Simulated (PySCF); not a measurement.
# CH5BCl2OSi: core binding energies at several levels of theory, part 2 of 4

PySCF 2.14.0. Atoms count from 0. Earlier steps stand in the parts before.

**4. X-ray photoelectron lines: PBE0, X2C**

Job settings and geometry (Å):

```
{"job": {"kind": "xps", "xc": "PBE0"}, "charge": 0, "multiplicity": 1}
C      1.991988     0.357146    -0.315270
O      0.602741     0.384719    -0.483285
Si    -0.482944    -0.299541     0.578322
B     -2.328195    -0.100911    -0.206048
Cl    -3.680430    -0.834813     0.631505
Cl    -2.626340     0.779581    -1.678763
H      2.377878    -0.673979    -0.203772
H      2.464974     0.801153    -1.204358
H      2.314097     0.938535     0.568535
H     -0.426375     0.368688     1.921119
H     -0.167508    -1.750312     0.797144
```

With the program's defaults for keys left out, this is: delta-SCF UKS PBE0, pcX-2 on the ionised atom, pcseg-1 elsewhere, spin-free X2C.

The log of the run:

```text
ground state, core basis on atom 0 (C), 152 functions
  cycle   1  E = -1353.58401554  |g| = 6.11e-01
  cycle   2  E = -1353.44044164  |g| = 1.04e+00
  cycle   3  E = -1353.66246924  |g| = 6.03e-02
  cycle   4  E = -1353.66298296  |g| = 3.29e-02
  cycle   5  E = -1353.66327208  |g| = 9.24e-03
  cycle   6  E = -1353.66329330  |g| = 1.33e-03
  cycle   7  E = -1353.66329500  |g| = 2.68e-04
  E(ground) = -1353.66387641 Eh
hole in C 1s of atom 0
  cycle   1  E = -1342.38978051  |g| = 1.50e+00
  cycle   2  E = -1341.02142216  |g| = 2.11e+00
  cycle   3  E = -1342.80518675  |g| = 5.07e-01
  cycle   4  E = -1342.89366945  |g| = 3.16e-01
  cycle   5  E = -1342.93039066  |g| = 7.13e-02
  cycle   6  E = -1342.93228819  |g| = 1.64e-02
  cycle   7  E = -1342.93242659  |g| = 5.89e-03
  cycle   8  E = -1342.93245208  |g| = 2.12e-03
  cycle   9  E = -1342.93245660  |g| = 1.05e-03
  cycle  10  E = -1342.93245967  |g| = 6.14e-04
  cycle  11  E = -1342.93245808  |g| = 1.09e-04
  E(ion) = -1342.93310173 Eh   <S^2> = 0.7647   hole on atom = 1.000   binding energy = 291.999 eV
ground state, core basis on atom 1 (O), 152 functions
  cycle   1  E = -1353.69438297  |g| = 9.20e-02
  cycle   2  E = -1353.69419255  |g| = 4.58e-02
  cycle   3  E = -1353.69420862  |g| = 4.53e-02
  cycle   4  E = -1353.69455521  |g| = 2.27e-03
  cycle   5  E = -1353.69455343  |g| = 4.26e-04
  E(ground) = -1353.69503711 Eh
hole in O 1s of atom 1
  cycle   1  E = -1333.11692417  |g| = 2.24e+00
  cycle   2  E = -1332.84449857  |g| = 2.08e+00
  cycle   3  E = -1333.91475946  |g| = 3.04e-01
  cycle   4  E = -1333.94040125  |g| = 7.84e-02
  cycle   5  E = -1333.94322637  |g| = 2.96e-02
  cycle   6  E = -1333.94375522  |g| = 5.02e-03
  cycle   7  E = -1333.94376897  |g| = 2.19e-03
  cycle   8  E = -1333.94377061  |g| = 7.56e-04
  cycle   9  E = -1333.94377138  |g| = 2.87e-04
  E(ion) = -1333.94413819 Eh   <S^2> = 0.7582   hole on atom = 1.000   binding energy = 537.449 eV
ground state, core basis on atom 2 (Si), 163 functions
  cycle   1  E = -1353.73325397  |g| = 2.16e-01
  cycle   2  E = -1353.73256578  |g| = 8.91e-02
  cycle   3  E = -1353.73235248  |g| = 9.25e-02
  cycle   4  E = -1353.73392114  |g| = 7.09e-03
  cycle   5  E = -1353.73392973  |g| = 7.54e-04
  cycle   6  E = -1353.73393127  |g| = 1.82e-04
  E(ground) = -1353.73445233 Eh
hole in Si 1s of atom 2
  cycle   1  E = -1284.85716861  |g| = 4.38e+00
  cycle   2  E = -1285.21871524  |g| = 1.93e+00
  cycle   3  E = -1285.71370024  |g| = 6.60e-01
  cycle   4  E = -1285.88448171  |g| = 3.33e-01
  cycle   5  E = -1285.93058014  |g| = 9.36e-02
  cycle   6  E = -1285.93454575  |g| = 1.82e-02
  cycle   7  E = -1285.93467061  |g| = 8.25e-03
  cycle   8  E = -1285.93470734  |g| = 1.38e-03
  cycle   9  E = -1285.93470949  |g| = 3.36e-04
  E(ion) = -1285.93517943 Eh   <S^2> = 0.7519   hole on atom = 1.000   binding energy = 1844.912 eV
hole in Si 2p of atom 2
  cycle   1  E = -1349.46896679  |g| = 1.22e+00
  cycle   2  E = -1349.47508480  |g| = 9.64e-01
  cycle   3  E = -1349.75966517  |g| = 2.69e-01
  cycle   4  E = -1349.79182026  |g| = 1.04e-01
  cycle   5  E = -1349.79620883  |g| = 3.09e-02
  cycle   6  E = -1349.79663448  |g| = 9.00e-03
  cycle   7  E = -1349.79667484  |g| = 1.76e-03
  cycle   8  E = -1349.79667614  |g| = 5.27e-04
  cycle   9  E = -1349.79667627  |g| = 2.04e-04
  E(ion) = -1349.79712876 Eh   <S^2> = 0.7524   hole on atom = 1.002   binding energy = 107.140 eV
  2p3/2 = 106.905 eV   2p1/2 = 107.522 eV
ground state, core basis on atom 3 (B), 152 functions
  cycle   1  E = -1353.65968517  |g| = 5.26e-02
  cycle   2  E = -1353.65947907  |g| = 3.99e-02
  cycle   3  E = -1353.65983937  |g| = 1.87e-02
  cycle   4  E = -1353.65993711  |g| = 2.14e-03
  cycle   5  E = -1353.65993659  |g| = 6.79e-04
  cycle   6  E = -1353.65993785  |g| = 7.43e-05
  E(ground) = -1353.66046170 Eh
hole in B 1s of atom 3
  cycle   1  E = -1345.95523692  |g| = 1.18e+00
  cycle   2  E = -1343.64523266  |g| = 2.19e+00
  cycle   3  E = -1346.23210138  |g| = 5.67e-01
  cycle   4  E = -1346.35717280  |g| = 2.79e-01
  cycle   5  E = -1346.38613764  |g| = 1.04e-01
  cycle   6  E = -1346.39105633  |g| = 1.94e-02
  cycle   7  E = -1346.39126159  |g| = 8.13e-03
  cycle   8  E = -1346.39131442  |g| = 4.32e-03
  cycle   9  E = -1346.39133681  |g| = 2.15e-03
  cycle  10  E = -1346.39134938  |g| = 9.89e-04
  cycle  11  E = -1346.39135364  |g| = 2.56e-04
  E(ion) = -1346.39176527 Eh   <S^2> = 0.7901   hole on atom = 1.000   binding energy = 197.791 eV
ground state, core basis on atom 4 (Cl), 163 functions
  cycle   1  E = -1353.84845643  |g| = 3.24e-01
  cycle   2  E = -1353.84858047  |g| = 3.18e-02
  cycle   3  E = -1353.84857876  |g| = 2.06e-02
  cycle   4  E = -1353.84864315  |g| = 5.76e-03
  cycle   5  E = -1353.84865310  |g| = 8.65e-04
  cycle   6  E = -1353.84865552  |g| = 1.62e-04
  E(ground) = -1353.84915274 Eh
hole in Cl 1s of atom 4
  cycle   1  E = -1248.73904005  |g| = 5.51e+00
  cycle   2  E = -1249.32773556  |g| = 2.02e+00
  cycle   3  E = -1249.80332703  |g| = 6.25e-01
  cycle   4  E = -1249.94653460  |g| = 2.66e-01
  cycle   5  E = -1249.98416893  |g| = 1.04e-01
  cycle   6  E = -1249.98952018  |g| = 1.55e-02
  cycle   7  E = -1249.98962942  |g| = 6.67e-03
  cycle   8  E = -1249.98964596  |g| = 2.40e-03
  cycle   9  E = -1249.98964727  |g| = 2.45e-04
  E(ion) = -1249.99016674 Eh   <S^2> = 0.7512   hole on atom = 1.000   binding energy = 2826.147 eV
hole in Cl 2p of atom 4
  cycle   1  E = -1345.79020069  |g| = 1.66e+00
  cycle   2  E = -1345.87808199  |g| = 1.15e+00
  cycle   3  E = -1346.21654942  |g| = 2.39e-01
  cycle   4  E = -1346.24313016  |g| = 1.36e-01
  cycle   5  E = -1346.25358270  |g| = 3.31e-02
  cycle   6  E = -1346.25408878  |g| = 6.92e-03
  cycle   7  E = -1346.25410707  |g| = 2.70e-03
  cycle   8  E = -1346.25411006  |g| = 7.88e-04
  cycle   9  E = -1346.25411103  |g| = 1.79e-04
  E(ion) = -1346.25459144 Eh   <S^2> = 0.7523   hole on atom = 1.001   binding energy = 206.659 eV
  2p3/2 = 206.027 eV   2p1/2 = 207.672 eV
```

Wall time 71 s (1 thread of Intel Xeon Platinum 8488C, shared host); peak memory 0.77 GiB.

Binding energies by hole, beside the orbital energy of the ground state; the difference holds orbital relaxation and, for a density functional, its self-interaction error:

```tsv
hole	stands for	environment	ΔSCF (eV; 2p as the shell's mean)	−ε (eV)	⟨S²⟩
C1s on C0	C0	methyl carbon bonded to O	292.00	279.8	0.765
O1s on O1	O1	oxygen bonded to C, Si	537.45	523.1	0.758
Si1s on Si2	Si2	silicon bonded to B, O, 2 H	1844.91	1807.2	0.752
Si2p on Si2	Si2	silicon bonded to B, O, 2 H	107.11	100.0	0.752
B1s on B3	B3	boron bonded to 2 Cl, Si	197.79	187.6	0.790
Cl1s on Cl4	Cl4, Cl5	chlorine bonded to B	2826.15	2777.7	0.751
Cl2p on Cl4	Cl4, Cl5	chlorine bonded to B	206.58	198.1	0.752
```

Each hole run stands for the others of its class of like atoms.

With the spin-orbit splitting: Si2 2p3/2 106.90, 2p1/2 107.52 eV; Cl4 2p3/2 206.03, 2p1/2 207.67 eV. The table gives each 2p level as the mean over the whole 2p shell (two parts 2p3/2, one part 2p1/2), which differs a little from the single hole in the log.

**5. Core holes by ΔSCF: PBE, X2C**

Settings changed since step 4:

```diff
@@ -1,2 +1,2 @@
-{"job": {"kind": "xps", "xc": "PBE0"}, "charge": 0, "multiplicity": 1}
+{"job": {"kind": "xps", "xc": "PBE"}, "charge": 0, "multiplicity": 1}
 C      1.991988     0.357146    -0.315270
```

Level: delta-SCF UKS PBE, pcX-2 on the ionised atom, pcseg-1 elsewhere, spin-free X2C.

The log of the run:

```text
ground state, core basis on atom 0 (C), 152 functions
  cycle   1  E = -1353.46177057  |g| = 6.86e-01
  cycle   2  E = -1351.74651334  |g| = 2.50e+00
  cycle   3  E = -1353.53811021  |g| = 2.43e-01
  cycle   4  E = -1353.55680506  |g| = 9.56e-02
  cycle   5  E = -1353.55950781  |g| = 3.17e-02
  cycle   6  E = -1353.55975515  |g| = 1.41e-02
  cycle   7  E = -1353.55981301  |g| = 3.02e-03
  cycle   8  E = -1353.55981592  |g| = 1.03e-03
  cycle   9  E = -1353.55981528  |g| = 2.33e-04
  E(ground) = -1353.56048728 Eh
hole in C 1s of atom 0
  cycle   1  E = -1342.30084411  |g| = 1.51e+00
  cycle   2  E = -1338.91384955  |g| = 2.72e+00
  cycle   3  E = -1340.22590635  |g| = 1.72e+00
  cycle   4  E = -1342.63581961  |g| = 7.00e-01
  cycle   5  E = -1342.78877583  |g| = 2.81e-01
  cycle   6  E = -1342.82709779  |g| = 1.70e-01
  cycle   7  E = -1342.84370528  |g| = 6.60e-02
  cycle   8  E = -1342.84560209  |g| = 2.26e-02
  cycle   9  E = -1342.84589910  |g| = 6.81e-03
  cycle  10  E = -1342.84592819  |g| = 1.84e-03
  cycle  11  E = -1342.84593073  |g| = 3.54e-04
  E(ion) = -1342.84668938 Eh   <S^2> = 0.7620   hole on atom = 1.000   binding energy = 291.537 eV
ground state, core basis on atom 1 (O), 152 functions
  cycle   1  E = -1353.58983358  |g| = 1.15e-01
  cycle   2  E = -1353.58896477  |g| = 7.96e-02
  cycle   3  E = -1353.58870908  |g| = 8.88e-02
  cycle   4  E = -1353.59007424  |g| = 4.46e-03
  cycle   5  E = -1353.59007454  |g| = 1.08e-03
  cycle   6  E = -1353.59008246  |g| = 3.07e-04
  E(ground) = -1353.59065074 Eh
hole in O 1s of atom 1
  cycle   1  E = -1333.02102539  |g| = 2.25e+00
  cycle   2  E = -1330.05238765  |g| = 3.01e+00
  cycle   3  E = -1331.32523616  |g| = 1.44e+00
  cycle   4  E = -1333.40662526  |g| = 7.93e-01
  cycle   5  E = -1333.76910179  |g| = 3.54e-01
  cycle   6  E = -1333.82412050  |g| = 2.02e-01
  cycle   7  E = -1333.84919356  |g| = 4.00e-02
  cycle   8  E = -1333.84982594  |g| = 1.24e-02
  cycle   9  E = -1333.84992271  |g| = 2.70e-03
  cycle  10  E = -1333.84992659  |g| = 1.18e-03
  cycle  11  E = -1333.84992599  |g| = 5.88e-04
  cycle  12  E = -1333.84992814  |g| = 1.49e-04
  E(ion) = -1333.85035855 Eh   <S^2> = 0.7566   hole on atom = 1.000   binding energy = 537.161 eV
ground state, core basis on atom 2 (Si), 163 functions
  cycle   1  E = -1353.62996766  |g| = 2.73e-01
  cycle   2  E = -1353.62824008  |g| = 1.20e-01
  cycle   3  E = -1353.62501899  |g| = 1.74e-01
  cycle   4  E = -1353.63066118  |g| = 1.88e-02
  cycle   5  E = -1353.63072408  |g| = 2.80e-03
  cycle   6  E = -1353.63072527  |g| = 8.85e-04
  cycle   7  E = -1353.63072780  |g| = 2.25e-04
  E(ground) = -1353.63133806 Eh
hole in Si 1s of atom 2
  cycle   1  E = -1284.78979573  |g| = 4.42e+00
  cycle   2  E = -1283.48585735  |g| = 2.76e+00
  cycle   3  E = -1284.45265020  |g| = 1.37e+00
  cycle   4  E = -1285.78245145  |g| = 4.04e-01
  cycle   5  E = -1285.81527148  |g| = 3.55e-01
  cycle   6  E = -1285.87533090  |g| = 7.75e-02
  cycle   7  E = -1285.87656063  |g| = 4.76e-02
  cycle   8  E = -1285.87763690  |g| = 1.16e-02
  cycle   9  E = -1285.87771607  |g| = 1.74e-03
  cycle  10  E = -1285.87771901  |g| = 6.73e-04
  cycle  11  E = -1285.87771776  |g| = 1.53e-04
  E(ion) = -1285.87826383 Eh   <S^2> = 0.7514   hole on atom = 1.000   binding energy = 1843.655 eV
hole in Si 2p of atom 2
  cycle   1  E = -1349.37718447  |g| = 1.23e+00
  cycle   2  E = -1348.50717296  |g| = 1.62e+00
  cycle   3  E = -1349.54725797  |g| = 4.97e-01
  cycle   4  E = -1349.67617031  |g| = 2.50e-01
  cycle   5  E = -1349.70167119  |g| = 1.16e-01
  cycle   6  E = -1349.70835484  |g| = 3.44e-02
  cycle   7  E = -1349.70880243  |g| = 1.21e-02
  cycle   8  E = -1349.70888156  |g| = 2.07e-03
  cycle   9  E = -1349.70888389  |g| = 4.24e-04
  E(ion) = -1349.70940609 Eh   <S^2> = 0.7516   hole on atom = 1.002   binding energy = 106.721 eV
  2p3/2 = 106.474 eV   2p1/2 = 107.099 eV
ground state, core basis on atom 3 (B), 152 functions
  cycle   1  E = -1353.55482561  |g| = 6.57e-02
  cycle   2  E = -1353.55378660  |g| = 7.05e-02
  cycle   3  E = -1353.55491757  |g| = 3.41e-02
  cycle   4  E = -1353.55523331  |g| = 5.68e-03
  cycle   5  E = -1353.55524366  |g| = 2.29e-03
  cycle   6  E = -1353.55524526  |g| = 3.24e-04
  E(ground) = -1353.55584420 Eh
hole in B 1s of atom 3
  cycle   1  E = -1345.86921672  |g| = 1.19e+00
  cycle   2  E = -1340.65991774  |g| = 3.03e+00
  cycle   3  E = -1346.00878773  |g| = 7.67e-01
  cycle   4  E = -1345.50384042  |g| = 1.15e+00
  cycle   5  E = -1346.24511678  |g| = 3.47e-01
  cycle   6  E = -1346.27747021  |g| = 2.11e-01
  cycle   7  E = -1346.12384877  |g| = 4.54e-01
  cycle   8  E = -1346.30539726  |g| = 9.94e-02
  cycle   9  E = -1346.15604216  |g| = 3.91e-01
  cycle  10  E = -1346.29005342  |g| = 1.61e-01
  cycle  11  E = -1346.28352556  |g| = 1.84e-01
  cycle  12  E = -1346.31403040  |g| = 1.60e-02
  cycle  13  E = -1346.29981550  |g| = 1.27e-01
  cycle  14  E = -1346.31298015  |g| = 3.50e-02
  cycle  15  E = -1346.31378556  |g| = 2.08e-02
  cycle  16  E = -1346.31418563  |g| = 2.20e-03
  cycle  17  E = -1346.31418725  |g| = 2.19e-03
  cycle  18  E = -1346.31418924  |g| = 1.07e-03
  cycle  19  E = -1346.31419038  |g| = 7.07e-04
  cycle  20  E = -1346.31419105  |g| = 9.64e-05
  E(ion) = -1346.31466564 Eh   <S^2> = 0.9403   hole on atom = 1.000   binding energy = 197.043 eV
ground state, core basis on atom 4 (Cl), 163 functions
  cycle   1  E = -1353.74631223  |g| = 4.13e-01
  cycle   2  E = -1353.74642824  |g| = 4.89e-02
  cycle   3  E = -1353.74627250  |g| = 4.21e-02
  cycle   4  E = -1353.74655096  |g| = 1.46e-02
  cycle   5  E = -1353.74661762  |g| = 2.45e-03
  cycle   6  E = -1353.74661885  |g| = 6.50e-04
  cycle   7  E = -1353.74661772  |g| = 1.54e-04
  E(ground) = -1353.74721391 Eh
hole in Cl 1s of atom 4
  cycle   1  E = -1248.68168587  |g| = 5.56e+00
  cycle   2  E = -1243.48806378  |g| = 3.37e+00
  cycle   3  E = -1209.88339598  |g| = 5.61e+00
  cycle   4  E = -1248.70765805  |g| = 1.56e+00
  cycle   5  E = -1249.43760418  |g| = 9.17e-01
  cycle   6  E = -1249.86755150  |g| = 3.38e-01
  cycle   7  E = -1249.90743240  |g| = 2.48e-01
  cycle   8  E = -1249.94131452  |g| = 6.29e-02
  cycle   9  E = -1249.94327980  |g| = 1.46e-02
  cycle  10  E = -1249.94340295  |g| = 3.72e-03
  cycle  11  E = -1249.94340978  |g| = 1.46e-03
  cycle  12  E = -1249.94341100  |g| = 2.24e-04
  E(ion) = -1249.94403075 Eh   <S^2> = 0.7509   hole on atom = 1.000   binding energy = 2824.628 eV
hole in Cl 2p of atom 4
  cycle   1  E = -1345.70064108  |g| = 1.67e+00
  cycle   2  E = -1340.18554966  |g| = 2.68e+00
  cycle   3  E = -1342.06090087  |g| = 2.33e+00
  cycle   4  E = -1345.93333433  |g| = 6.17e-01
  cycle   5  E = -1345.97554674  |g| = 5.43e-01
  cycle   6  E = -1346.14977504  |g| = 1.75e-01
  cycle   7  E = -1346.16287690  |g| = 1.16e-01
  cycle   8  E = -1346.16874155  |g| = 3.68e-02
  cycle   9  E = -1346.16939283  |g| = 7.52e-03
  cycle  10  E = -1346.16943060  |g| = 2.20e-03
  cycle  11  E = -1346.16943098  |g| = 7.12e-04
  cycle  12  E = -1346.16943160  |g| = 7.09e-05
  E(ion) = -1346.17000263 Eh   <S^2> = 0.7514   hole on atom = 1.001   binding energy = 206.186 eV
  2p3/2 = 205.533 eV   2p1/2 = 207.193 eV
```

Run time: 35 s. Hardware: 1 thread of Intel Xeon Platinum 8488C, shared host; peak memory 0.57 GiB.

The holes in one table. −ε is the ground-state orbital energy:

```tsv
hole	stands for	environment	ΔSCF (eV; 2p as the shell's mean)	−ε (eV)	⟨S²⟩
C1s on C0	C0	methyl carbon bonded to O	291.54	270.5	0.762
O1s on O1	O1	oxygen bonded to C, Si	537.16	510.7	0.757
Si1s on Si2	Si2	silicon bonded to B, O, 2 H	1843.66	1783.9	0.751
Si2p on Si2	Si2	silicon bonded to B, O, 2 H	106.68	94.5	0.752
B1s on B3	B3	boron bonded to 2 Cl, Si	197.04 (doubtful)	179.8	0.940
Cl1s on Cl4	Cl4, Cl5	chlorine bonded to B	2824.63	2749.0	0.751
Cl2p on Cl4	Cl4, Cl5	chlorine bonded to B	206.09	190.8	0.751
```

Each hole run stands for the others of its class of like atoms.

Doubtful: the ion did not converge, its hole moved, or its ⟨S²⟩ is well above 0.75.

With the spin-orbit splitting: Si2 2p3/2 106.47, 2p1/2 107.10 eV; Cl4 2p3/2 205.53, 2p1/2 207.19 eV. The table gives each 2p level as the mean over the whole 2p shell (two parts 2p3/2, one part 2p1/2), which differs a little from the single hole in the log.

[end of part 2 of 4]
